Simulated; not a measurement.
# IrRu4: one candidate of a structure search, part 2 of 3

Aim: relax a trial structure of IrRu4 and see where it ends.

DFT PBE, scalar-relativistic, plane waves, PAW.

## Step 3: A loose first relaxation

Contents of input.yaml:

```yaml
crystal:
  lattice:
    - [-2.99108853, 2.99108853, 1.89173048]
    - [2.99108853, -2.99108853, 1.89173048]
    - [2.99108853, 2.99108853, -1.89173048]
  atoms:
    - { symbol: Ru, position: [0.9, 0.7, 0.6] }
    - { symbol: Ru, position: [0.3, 0.9, 0.2] }
    - { symbol: Ru, position: [0.7, 0.1, 0.8] }
    - { symbol: Ru, position: [0.1, 0.3, 0.4] }
    - { symbol: Ir, position: [0.5, 0.5, 0.0] }
basis:
  ecutwfc: 420
kpoints:
  mp_grid: { grid: [6, 6, 6] }
hamiltonian:
  xc: pbe
scf:
  occupations: { method: gaussian, width: 0.1 }
  lower_state_search: "off"
output:
  forces: true
  stress: true
  eigenvalues: true
relax:
  adjacent_minimum: "off"
  f_tol: 0.04
  max_steps: 70
  cell: { stress_tol: 0.4 }
```

Command:

```console
dft run input.yaml --threads 1 --pin off --max-ram 2560MiB --backend cpu --events-out ev --progress --plain --runs-dir out
```

Standard output:

```text
Warning: RAYON_NUM_THREADS=1 ignored (pool sized by the plan → 1); use --threads N
Engine: dft, aarch64-unknown-linux-gnu
Pseudopotentials: kind: paw
Pseudopotential: Ru, paw, valence charge 16, recommended cutoff 420 eV (normal), Ru.paw
Pseudopotential: Ir, paw, valence charge 17, recommended cutoff 420 eV (normal), Ir.paw
Functional definition: PBE
  parameter kappa = 0.804
  parameter beta = 0.06672455060314922
  exchange = pbe_x(kappa = kappa, mu = beta*pi^2/3)
  correlation = pbe_c(beta = beta)
Crystal: 5 atoms, lattice volume = 67.698 Å³
Basis set: ecut = 420 eV, 1315 PW (Γ), exchange–correlation on 64×64×64 points (8 copies of the dense FFT grid, shifted against one another)
Bands: 49, of which v1, the nominal top of the filled ones, is band 41 counted from 1 (40 counted from 0)
Symmetry: 8 space group operations
Space group: I4/m (ITA 87), of the structure as read, at distance tolerance 4.1e-5 Å
k-points: 36 of 216
Non-local potential: Ru, projectors of the file, l = 0: 3, l = 1: 2, l = 2: 2, l = 3: 1
Non-local potential: Ir, projectors of the file, l = 0: 3, l = 1: 2, l = 2: 2, l = 3: 1
PAW form: soft (Blöchl's): semilocal exchange-correlation on the pseudo side does not see the compensation charge
PAW one-centre angular grid: Ru, 590 points (default); XC on 64 Gauss nodes
PAW one-centre angular grid: Ir, 590 points (default); XC on 64 Gauss nodes
Initial density: superposition of atomic densities (neutral atoms: chi_scale 0, normalization atom), corrected by the library's trained network
Initial wavefunctions: pseudopotential atomic-orbital guess
Functional: x = pbe(κ = 0.804, μ = 0.2195149727645171), c = pbe(β = 0.06672455060314922)
SCF iter   1: F=—  HF=-35449.802442 eV  |F-HF|=—  |Δ(HF+E_count)|=         —  Δρ=6.48e-3  dr2=2.06e-2  ethr=1.77e-3  ⟨swp⟩=5.4  Hψ=5428  notcnv=0
preconditioner: auto → Kerker (q_TF=auto, 2.811 Å⁻¹)  [metal: Δε(μ)=0.003 eV  Ē_g=5.497 eV  σ=0.100 eV  W_gap=0.02  n_scr=16 (ndim 8)  ℏωp=28.9 eV  f_vac=0.000  D(μ)=5.36/eV (n_scr^D=62)]
SCF iter   2: F=—  HF=-35449.805666 eV  |F-HF|=—  |Δ(HF+E_count)|=   3.22e-3  Δρ=3.61e-3  dr2=6.90e-3  ethr=2.54e-5  ⟨swp⟩=2.3  Hψ=3298  notcnv=0
SCF iter   3: F=—  HF=-35449.805869 eV  |F-HF|=—  |Δ(HF+E_count)|=   2.03e-4  Δρ=3.49e-4  dr2=8.48e-5  ethr=8.51e-6  ⟨swp⟩=1.9  Hψ=2076  notcnv=0
SCF iter   4: F=—  HF=-35449.805836 eV  |F-HF|=—  |Δ(HF+E_count)|=   3.38e-5  Δρ=1.17e-4  dr2=2.09e-5  ethr=1.05e-7  ⟨swp⟩=2.0  Hψ=2915  notcnv=0
SCF iter   5: F=—  HF=-35449.805833 eV  |F-HF|=—  |Δ(HF+E_count)|=   3.04e-6  Δρ=3.43e-5  dr2=4.56e-7  ethr=2.58e-8  ⟨swp⟩=2.1  Hψ=2483  notcnv=0
SCF iter   6: F=-35449.805833 eV  HF=-35449.805833 eV  |F-HF|=2.85e-9  |Δ(HF+E_count)|=   5.32e-8  Δρ=7.18e-6  dr2=1.91e-8  ethr=1.23e-10  ⟨swp⟩=7.2  Hψ=6654  notcnv=0
SCF 1 converged in 6 iterations: F = -35449.805833 eV  dr2 = 1.91e-8
relax step   1: F+E_penalty+E_count = -35449.80583255 eV  Δ(F+E_penalty+E_count) = +0.000e0 eV  max|allowed force component| = 1.576e-1 eV/Å  Δτ_max = 0.0000 Å  P = +10.130 GPa  Ω = 67.698 Å³  (6 SCF iters, dr2 threshold 1.00e-7 eV, accepted)
Crystal: 5 atoms, lattice volume = 72.254 Å³
Basis set: ecut = 420 eV, 1415 PW (Γ), exchange–correlation on 64×64×64 points (8 copies of the dense FFT grid, shifted against one another)
Initial density: handed on by an earlier stage of this run
Initial wavefunctions: those handed on with the density
iter 1 solved again at ethr=3.75e-5 eV; its pass at ethr=3.10e-3 eV (dr2=3.04e-2 eV) is discarded
SCF iter   1: F=—  HF=-35449.792169 eV  |F-HF|=—  |Δ(HF+E_count)|=         —  Δρ=5.73e-3  dr2=3.06e-2  ethr=3.75e-5  ⟨swp⟩=2.0  Hψ=7049  notcnv=0
preconditioner: auto → Kerker (q_TF=auto, 2.781 Å⁻¹)  [metal: Δε(μ)=0.018 eV  Ē_g=5.023 eV  σ=0.100 eV  W_gap=0.10  n_scr=16 (ndim 8)  ℏωp=28.0 eV  f_vac=0.000  D(μ)=5.79/eV (n_scr^D=62)]
SCF iter   2: F=—  HF=-35449.789092 eV  |F-HF|=—  |Δ(HF+E_count)|=   3.08e-3  Δρ=3.24e-3  dr2=9.30e-3  ethr=3.75e-5  ⟨swp⟩=1.0  Hψ=1764  notcnv=0
SCF iter   3: F=—  HF=-35449.788191 eV  |F-HF|=—  |Δ(HF+E_count)|=   9.01e-4  Δρ=4.94e-4  dr2=1.62e-4  ethr=1.15e-5  ⟨swp⟩=2.4  Hψ=2375  notcnv=0
SCF iter   4: F=—  HF=-35449.788176 eV  |F-HF|=—  |Δ(HF+E_count)|=   1.49e-5  Δρ=9.14e-5  dr2=7.84e-6  ethr=2.00e-7  ⟨swp⟩=2.5  Hψ=2899  notcnv=0
iter 5 did not close the SCF: its close was put off for the readings that it lacked (scf_convergence_deferred on its scf_iter line)
SCF iter   5: F=-35449.788175 eV  HF=-35449.788176 eV  |F-HF|=2.67e-7  |Δ(HF+E_count)|=   3.67e-7  Δρ=2.40e-5  dr2=4.70e-7  ethr=9.68e-9  ⟨swp⟩=2.2  Hψ=2643  notcnv=0
SCF iter   6: F=-35449.788176 eV  HF=-35449.788176 eV  |F-HF|=6.33e-10  |Δ(HF+E_count)|=   9.64e-8  Δρ=4.64e-6  dr2=9.60e-9  ethr=5.81e-10  ⟨swp⟩=2.2  Hψ=6423  notcnv=0
SCF 2 converged in 6 iterations: F = -35449.788176 eV  dr2 = 9.60e-9
relax step   2: F+E_penalty+E_count = -35449.78817561 eV  Δ(F+E_penalty+E_count) = +1.766e-2 eV  max|allowed force component| = 6.119e-2 eV/Å  Δτ_max = 0.0112 Å  P = -10.269 GPa  Ω = 72.254 Å³  energy of the carried Pulay correction = -2.182e-3 eV  (6 SCF iters, dr2 threshold 5.00e-7 eV, rejected (line search))
Crystal: 5 atoms, lattice volume = 69.917 Å³
Basis set: ecut = 420 eV, 1359 PW (Γ), exchange–correlation on 64×64×64 points (8 copies of the dense FFT grid, shifted against one another)
iter 1 solved again at ethr=1.09e-5 eV; its pass at ethr=3.10e-3 eV (dr2=8.86e-3 eV) is discarded
SCF iter   1: F=—  HF=-35449.872796 eV  |F-HF|=—  |Δ(HF+E_count)|=         —  Δρ=2.90e-3  dr2=7.52e-3  ethr=1.09e-5  ⟨swp⟩=2.0  Hψ=7021  notcnv=0
preconditioner: auto → Kerker (q_TF=auto, 2.796 Å⁻¹)  [metal: Δε(μ)=0.005 eV  Ē_g=5.273 eV  σ=0.100 eV  W_gap=0.03  n_scr=16 (ndim 8)  ℏωp=28.4 eV  f_vac=0.000  D(μ)=5.43/eV (n_scr^D=62)]
SCF iter   2: F=—  HF=-35449.871911 eV  |F-HF|=—  |Δ(HF+E_count)|=   8.86e-4  Δρ=1.62e-3  dr2=2.20e-3  ethr=9.28e-6  ⟨swp⟩=1.0  Hψ=1764  notcnv=0
SCF iter   3: F=—  HF=-35449.871667 eV  |F-HF|=—  |Δ(HF+E_count)|=   2.44e-4  Δρ=2.52e-4  dr2=2.91e-5  ethr=2.72e-6  ⟨swp⟩=2.1  Hψ=2378  notcnv=0
SCF iter   4: F=—  HF=-35449.871678 eV  |F-HF|=—  |Δ(HF+E_count)|=   1.14e-5  Δρ=4.65e-5  dr2=2.02e-6  ethr=3.59e-8  ⟨swp⟩=2.8  Hψ=2932  notcnv=0
SCF iter   5: F=—  HF=-35449.871673 eV  |F-HF|=—  |Δ(HF+E_count)|=   5.03e-6  Δρ=1.27e-5  dr2=1.00e-7  ethr=2.50e-9  ⟨swp⟩=2.0  Hψ=3089  notcnv=0
SCF iter   6: F=-35449.871673 eV  HF=-35449.871673 eV  |F-HF|=6.18e-10  |Δ(HF+E_count)|=   1.92e-8  Δρ=2.05e-6  dr2=2.28e-9  ethr=3.95e-12  ⟨swp⟩=3.0  Hψ=7275  notcnv=0
SCF 3 converged in 6 iterations: F = -35449.871673 eV  dr2 = 2.28e-9
relax step   3: F+E_penalty+E_count = -35449.87167330 eV  Δ(F+E_penalty+E_count) = -6.584e-2 eV  max|allowed force component| = 7.514e-2 eV/Å  Δτ_max = 0.0089 Å  P = -0.799 GPa  Ω = 69.917 Å³  energy of the carried Pulay correction = -1.081e-3 eV  (6 SCF iters, accepted)
Crystal: 5 atoms, lattice volume = 69.783 Å³
iter 1 solved again at ethr=5.84e-8 eV; its pass at ethr=3.10e-3 eV (dr2=4.73e-5 eV) is discarded
SCF iter   1: F=—  HF=-35449.872634 eV  |F-HF|=—  |Δ(HF+E_count)|=         —  Δρ=2.90e-4  dr2=4.63e-5  ethr=5.84e-8  ⟨swp⟩=2.1  Hψ=6729  notcnv=0
preconditioner: auto → Kerker (q_TF=auto, 2.797 Å⁻¹)  [metal: Δε(μ)=0.017 eV  Ē_g=5.281 eV  σ=0.100 eV  W_gap=0.09  n_scr=16 (ndim 8)  ℏωp=28.5 eV  f_vac=0.000  D(μ)=5.44/eV (n_scr^D=62)]
SCF iter   2: F=—  HF=-35449.872630 eV  |F-HF|=—  |Δ(HF+E_count)|=   4.34e-6  Δρ=1.64e-4  dr2=1.40e-5  ethr=5.71e-8  ⟨swp⟩=1.0  Hψ=1764  notcnv=0
iter 3 did not close the SCF: its close was put off for the readings that it lacked (scf_convergence_deferred on its scf_iter line)
SCF iter   3: F=-35449.872628 eV  HF=-35449.872628 eV  |F-HF|=2.56e-7  |Δ(HF+E_count)|=   1.51e-6  Δρ=2.38e-5  dr2=4.78e-7  ethr=1.73e-8  ⟨swp⟩=2.5  Hψ=2408  notcnv=0
iter 4 did not close the SCF: its close was put off for the readings that it lacked (scf_convergence_deferred on its scf_iter line)
SCF iter   4: F=-35449.872628 eV  HF=-35449.872628 eV  |F-HF|=1.18e-8  |Δ(HF+E_count)|=   9.04e-8  Δρ=4.51e-6  dr2=1.82e-8  ethr=5.91e-10  ⟨swp⟩=2.0  Hψ=2480  notcnv=0
iter 5 did not close the SCF: its close was put off for the readings that it lacked (scf_convergence_deferred on its scf_iter line)
SCF iter   5: F=-35449.872628 eV  HF=-35449.872628 eV  |F-HF|=3.35e-10  |Δ(HF+E_count)|=   2.66e-9  Δρ=8.64e-7  dr2=6.36e-10  ethr=2.25e-11  ⟨swp⟩=2.0  Hψ=2465  notcnv=0
SCF iter   6: F=-35449.872628 eV  HF=-35449.872628 eV  |F-HF|=3.64e-11  |Δ(HF+E_count)|=  1.02e-10  Δρ=2.77e-7  dr2=6.22e-11  ethr=1.00e-12  ⟨swp⟩=1.4  Hψ=5046  notcnv=0
SCF 4 converged in 6 iterations: F = -35449.872628 eV  dr2 = 6.22e-11
relax step   4: F+E_penalty+E_count = -35449.87262835 eV  Δ(F+E_penalty+E_count) = -9.550e-4 eV  max|allowed force component| = 6.141e-2 eV/Å  Δτ_max = 0.0016 Å  P = -0.195 GPa  Ω = 69.783 Å³  energy of the carried Pulay correction = -1.016e-3 eV  (6 SCF iters, dr2 threshold 5.00e-7 eV, accepted)
Crystal: 5 atoms, lattice volume = 69.740 Å³
iter 1 solved again at ethr=3.25e-7 eV; its pass at ethr=3.10e-3 eV (dr2=2.63e-4 eV) is discarded
SCF iter   1: F=—  HF=-35449.873543 eV  |F-HF|=—  |Δ(HF+E_count)|=         —  Δρ=9.00e-4  dr2=2.58e-4  ethr=3.25e-7  ⟨swp⟩=2.0  Hψ=5877  notcnv=0
preconditioner: auto → Kerker (q_TF=auto, 2.797 Å⁻¹)  [metal: Δε(μ)=0.019 eV  Ē_g=5.285 eV  σ=0.100 eV  W_gap=0.11  n_scr=16 (ndim 8)  ℏωp=28.5 eV  f_vac=0.000  D(μ)=5.32/eV (n_scr^D=62)]
SCF iter   2: F=—  HF=-35449.873535 eV  |F-HF|=—  |Δ(HF+E_count)|=   7.23e-6  Δρ=5.24e-4  dr2=1.13e-4  ethr=3.19e-7  ⟨swp⟩=1.0  Hψ=1764  notcnv=0
SCF iter   3: F=—  HF=-35449.873516 eV  |F-HF|=—  |Δ(HF+E_count)|=   1.93e-5  Δρ=6.82e-5  dr2=6.19e-6  ethr=1.40e-7  ⟨swp⟩=2.4  Hψ=2736  notcnv=0
iter 4 did not close the SCF: its close was put off for the readings that it lacked (scf_convergence_deferred on its scf_iter line)
SCF iter   4: F=-35449.873515 eV  HF=-35449.873515 eV  |F-HF|=5.50e-8  |Δ(HF+E_count)|=   1.11e-6  Δρ=1.76e-5  dr2=1.12e-7  ethr=7.64e-9  ⟨swp⟩=2.0  Hψ=2490  notcnv=0
iter 5 did not close the SCF: its close was put off for the readings that it lacked (scf_convergence_deferred on its scf_iter line)
SCF iter   5: F=-35449.873515 eV  HF=-35449.873515 eV  |F-HF|=1.67e-8  |Δ(HF+E_count)|=   2.66e-8  Δρ=4.90e-6  dr2=2.20e-8  ethr=1.38e-10  ⟨swp⟩=2.1  Hψ=3192  notcnv=0
SCF iter   6: F=-35449.873515 eV  HF=-35449.873515 eV  |F-HF|=6.77e-10  |Δ(HF+E_count)|=   2.76e-9  Δρ=1.38e-6  dr2=1.33e-9  ethr=2.71e-11  ⟨swp⟩=2.0  Hψ=4662  notcnv=0
SCF 5 converged in 6 iterations: F = -35449.873515 eV  dr2 = 1.33e-9
relax step   5: F+E_penalty+E_count = -35449.87351499 eV  Δ(F+E_penalty+E_count) = -8.866e-4 eV  max|allowed force component| = 5.669e-3 eV/Å  Δτ_max = 0.0063 Å  P = +0.013 GPa  Ω = 69.740 Å³  energy of the carried Pulay correction = -9.957e-4 eV  (6 SCF iters, dr2 threshold 2.36e-7 eV, accepted)
Initial wavefunctions: pseudopotential atomic-orbital guess (no wavefunctions were taken with the density)
iter 1 solved again at ethr=4.91e-8 eV; its pass at ethr=3.10e-3 eV (dr2=3.98e-5 eV) is discarded
SCF iter   1: F=—  HF=-35449.874362 eV  |F-HF|=—  |Δ(HF+E_count)|=         —  Δρ=1.45e-4  dr2=1.04e-6  ethr=4.91e-8  ⟨swp⟩=3.1  Hψ=10408  notcnv=0
preconditioner: auto → Kerker (q_TF=auto, 2.797 Å⁻¹)  [metal: Δε(μ)=0.019 eV  Ē_g=5.285 eV  σ=0.100 eV  W_gap=0.11  n_scr=16 (ndim 8)  ℏωp=28.5 eV  f_vac=0.000  D(μ)=5.33/eV (n_scr^D=62)]
SCF iter   2: F=—  HF=-35449.874379 eV  |F-HF|=—  |Δ(HF+E_count)|=   1.70e-5  Δρ=7.52e-5  dr2=2.72e-7  ethr=1.29e-9  ⟨swp⟩=1.8  Hψ=2317  notcnv=0
iter 3 did not close the SCF: its close was put off for the readings that it lacked (scf_convergence_deferred on its scf_iter line)
SCF iter   3: F=-35449.874384 eV  HF=-35449.874384 eV  |F-HF|=9.82e-10  |Δ(HF+E_count)|=   4.52e-6  Δρ=2.26e-6  dr2=7.58e-10  ethr=3.36e-10  ⟨swp⟩=3.0  Hψ=3225  notcnv=0
iter 4 did not close the SCF: its close was put off for the readings that it lacked (scf_convergence_deferred on its scf_iter line)
SCF iter   4: F=-35449.874384 eV  HF=-35449.874384 eV  |F-HF|=0.00e0  |Δ(HF+E_count)|=   1.11e-9  Δρ=3.39e-7  dr2=4.86e-11  ethr=1.00e-12  ⟨swp⟩=2.0  Hψ=3052  notcnv=0
iter 5 did not close the SCF: its close was put off for the readings that it lacked (scf_convergence_deferred on its scf_iter line)
SCF iter   5: F=-35449.874384 eV  HF=-35449.874384 eV  |F-HF|=1.46e-11  |Δ(HF+E_count)|=  2.18e-11  Δρ=6.08e-8  dr2=2.90e-12  ethr=1.00e-12  ⟨swp⟩=1.0  Hψ=1764  notcnv=0
iter 6 did not close the SCF: its close was put off for the readings that it lacked (scf_convergence_deferred on its scf_iter line)
SCF iter   6: F=-35449.874384 eV  HF=-35449.874384 eV  |F-HF|=7.28e-12  |Δ(HF+E_count)|=  7.28e-12  Δρ=1.35e-8  dr2=1.10e-13  ethr=1.00e-12  ⟨swp⟩=1.0  Hψ=1764  notcnv=0
SCF iter   7: F=-35449.874384 eV  HF=-35449.874384 eV  |F-HF|=1.46e-11  |Δ(HF+E_count)|=    0.00e0  Δρ=4.00e-9  dr2=1.09e-14  ethr=1.00e-12  ⟨swp⟩=1.2  Hψ=3699  notcnv=0
SCF 6 converged in 7 iterations: F = -35449.874384 eV  dr2 = 1.09e-14
relax step   6: F+E_penalty+E_count = -35449.87438354 eV  Δ(F+E_penalty+E_count) = -8.686e-4 eV  max|allowed force component| = 5.684e-3 eV/Å  Δτ_max = 0.0000 Å  P = -0.008 GPa  Ω = 69.740 Å³  stress off target by 4.32e-2 GPa  SCF on the basis re-selected at this cell (its energy is not comparable with the rows above)  (7 SCF iters)
basis re-selected at this cell: Δ(F+E_penalty+E_count) = -8.686e-4 eV, ΔP = -0.021 GPa vs the last step (what re-selecting the basis moved, of the pressure what is left beyond the Pulay correction that the steps carried, after the strain that the cell walked since its last selection, with what the two solves' SCF thresholds leave and, on support functions, any second-order correction that the steps lacked; it is no measure of the basis error at this ecutwfc). This SCF's stress stands 4.32e-2 GPa from its target on what of the cell is left free (relax.cell.stress_tol is 4.00e-1 GPa) and its largest allowed force component is 5.68e-3 eV/Å (relax.f_tol is 4.00e-2 eV/Å): within both
SCF converged after 7 iterations
Free energy (F): -35449.874384 eV
Harris-Foulkes:  -35449.874384 eV  (|F-HF|=1.46e-11)
Internal energy: -35449.847750 eV  (E = F + TS)
E sigma→0 (E₀):  -35449.861067 eV
Entropy (-TS):   -0.026633 eV (-5.327 meV/atom)
Fermi energy:    23.327102 eV
--- Per-component energies (eV) ---
  E_band       = -334.369234
  E_kinetic    = 2676.497060
  E_local      = -6191.691708  (includes V_loc(G=0)·N_el)
  E_nonlocal   = 1445.038300
  E_hartree    = 2054.988124
  E_xc         = -1029.467462
  E_vxc        = -1256.091503  (∫ρ·V_xc dr)
  E_paw        = -23066.062133  (= ΣΔE_a)
  E_vpaw       = -1118.096960  (= ΣTr[D̂ρ^β])
  E_aug_tail   = -0.000668  (compensation charges beyond the density's cutoff)
  E_ewald      = -11339.149265
  E_smearing   = -0.026633  (= −TS)
  E_closure    = 0.000000  (closes the sum)
  Σ components = -35449.874384   (vs F -35449.874384, Δ=0.00e0)
--- Forces (eV/Å), atoms counted from 1 ---
  atom   1  Ru     0.00533303     0.00568399     0.00000000
  atom   2  Ru     0.00568399    -0.00533303     0.00000000
  atom   3  Ru    -0.00568399     0.00533303     0.00000000
  atom   4  Ru    -0.00533303    -0.00568399    -0.00000000
  atom   5  Ir     0.00000000     0.00000000     0.00000000
  max |Σ_I F_I| component: 3.47e-18 eV/Å
--- Stress (GPa, compression-positive) ---
        0.009703      -0.000000       0.000000
        0.000000       0.009703       0.000000
        0.000000       0.000000      -0.043236
  P = ⅓ Tr σ = -0.0079 GPa (-0.079 kbar)
--- Band table (eV; the first three rows and the last of 36) ---
  k-point 0: bands = ["-69.1065", "-49.6565", "-49.4925", "-49.4925", "-49.4900", "-25.9862", "-25.9862", "-25.9692", "-19.8799", "-19.8521", "-19.6601", "-19.6489", "-19.6489", "-19.6198", "-19.6198", "-19.4315", "-19.4042", "-19.2058", "-19.1894", "-19.1894", "14.8349", "18.2955", "18.3614", "18.6354", "18.6354", "18.8326", "18.8326", "19.1084", "19.1679", "19.7607", "20.1387", "20.3615", "20.3615", "20.6473", "20.6473", "20.7006", "22.7946", "22.9312", "23.1111", "23.1111", "23.1193", "23.1441", "24.6381", "24.6381", "24.6435", "24.7459", "29.2288", "29.7955", "29.7955"]
  k-point 1: bands = ["-69.1065", "-49.6484", "-49.5098", "-49.4913", "-49.4823", "-25.9868", "-25.9845", "-25.9695", "-19.8941", "-19.8195", "-19.7310", "-19.6651", "-19.6245", "-19.6188", "-19.5372", "-19.4299", "-19.3899", "-19.2341", "-19.2170", "-19.1896", "15.1363", "17.6672", "18.0916", "18.2623", "18.6811", "18.7174", "18.7835", "19.3646", "19.4477", "19.9003", "19.9856", "20.2214", "20.4570", "20.7963", "20.8191", "21.8747", "22.4852", "22.7165", "22.8666", "23.0781", "23.1521", "23.6951", "23.8496", "24.2462", "25.0678", "25.3323", "27.3262", "29.1233", "29.9114"]
  k-point 2: bands = ["-69.1065", "-49.6278", "-49.5357", "-49.4881", "-49.4807", "-25.9878", "-25.9811", "-25.9701", "-19.9208", "-19.7912", "-19.7467", "-19.6632", "-19.6170", "-19.5847", "-19.4461", "-19.4339", "-19.3734", "-19.3380", "-19.2474", "-19.1907", "15.9402", "17.0734", "17.5141", "18.1452", "18.2970", "18.4206", "18.9092", "19.2388", "19.4611", "19.8912", "20.1318", "20.4102", "20.6833", "21.1669", "21.2024", "22.2964", "22.5854", "22.7038", "22.7689", "22.7982", "23.3224", "23.8674", "24.1418", "24.5795", "25.3171", "25.3468", "25.3909", "27.8839", "30.2474"]
  k-point 35: bands = ["-69.1064", "-49.5571", "-49.5426", "-49.5426", "-49.4911", "-25.9815", "-25.9815", "-25.9717", "-19.9085", "-19.7913", "-19.7805", "-19.6136", "-19.6136", "-19.4058", "-19.4058", "-19.4013", "-19.4013", "-19.3751", "-19.3374", "-19.3222", "16.8120", "17.3005", "17.4543", "18.0577", "18.3102", "18.3102", "18.3740", "18.3740", "18.6514", "18.7732", "20.7449", "20.8200", "21.0560", "21.0560", "23.0717", "23.0717", "23.2206", "23.2239", "23.2499", "23.3734", "23.3982", "23.3982", "24.8678", "25.1333", "25.3434", "25.3434", "25.4160", "25.4240", "25.4240"]
--- Relaxed structure (5 steps of the walk, 4 accepted, 1 SCFs on fresh bases) ---
  F+E_penalty+E_count = -35449.87438354 eV   max|allowed force component| = 5.684e-3 eV/Å   (the final SCF, on the basis selected at the relaxed cell)
  cell:  # Å, volume = 69.7402 Å³
    - [-3.021621587545126, 3.021621587545126, 1.9096039106604394]
    - [3.021621587545126, -3.021621587545126, 1.9096039106604394]
    - [3.021621587545126, 3.021621587545126, -1.9096039106604394]
  atoms:
    - { symbol: Ru, position: [0.9015188711076845, 0.6977123653117403, 0.599231236419425] }
    - { symbol: Ru, position: [0.3022876346882595, 0.9015188711076845, 0.2038065057959441] }
    - { symbol: Ru, position: [0.6977123653117405, 0.0984811288923155, 0.796193494204056] }
    - { symbol: Ru, position: [0.09848112889231547, 0.3022876346882595, 0.40076876358057495] }
    - { symbol: Ir, position: [0.49999999999999994, 0.49999999999999994, 2.537342218820439e-20] }
```

Run time: 38 s. Hardware: 1 thread of Arm Neoverse V2, shared host; peak memory 0.4 GiB.

The steps of the relaxation:

```
step  energy from step 1 (eV/cell)  largest force component (eV/Å)  pressure (GPa)  volume (Å³)
   1                        0.0000                          0.1576           10.13        67.70
   2                        0.0177                          0.0612          -10.27        72.25
   3                       -0.0658                          0.0751           -0.80        69.92
   4                       -0.0668                          0.0614           -0.19        69.78
   5                       -0.0677                          0.0057            0.01        69.74
   6                       -0.0686                          0.0057           -0.01        69.74
```

Step 1 is the start. Step 6 repeats the geometry before it on a plane-wave basis chosen anew for that cell, so its energy need not be comparable with the rows above. Step 2 was tried and not accepted.

Lengths and angles in the start's conventional setting:

|  | before | after | change |
| --- | --- | --- | --- |
| a (Å) | 5.982 | 6.043 | +1.0 % |
| b (Å) | 5.982 | 6.043 | +1.0 % |
| c (Å) | 3.783 | 3.819 | +0.9 % |
| volume (Å³/atom) | 13.54 | 13.95 | +3.0 % |
| shortest distance (Å) | 2.675 | 2.670 | -0.2 % |
| space group (0.01 Å) | I4/m | I4/m | same |

Forces and stress were held to the start's 8 operations: a distortion of lower symmetry was not tested.

(Continued in part 3 of 3.)
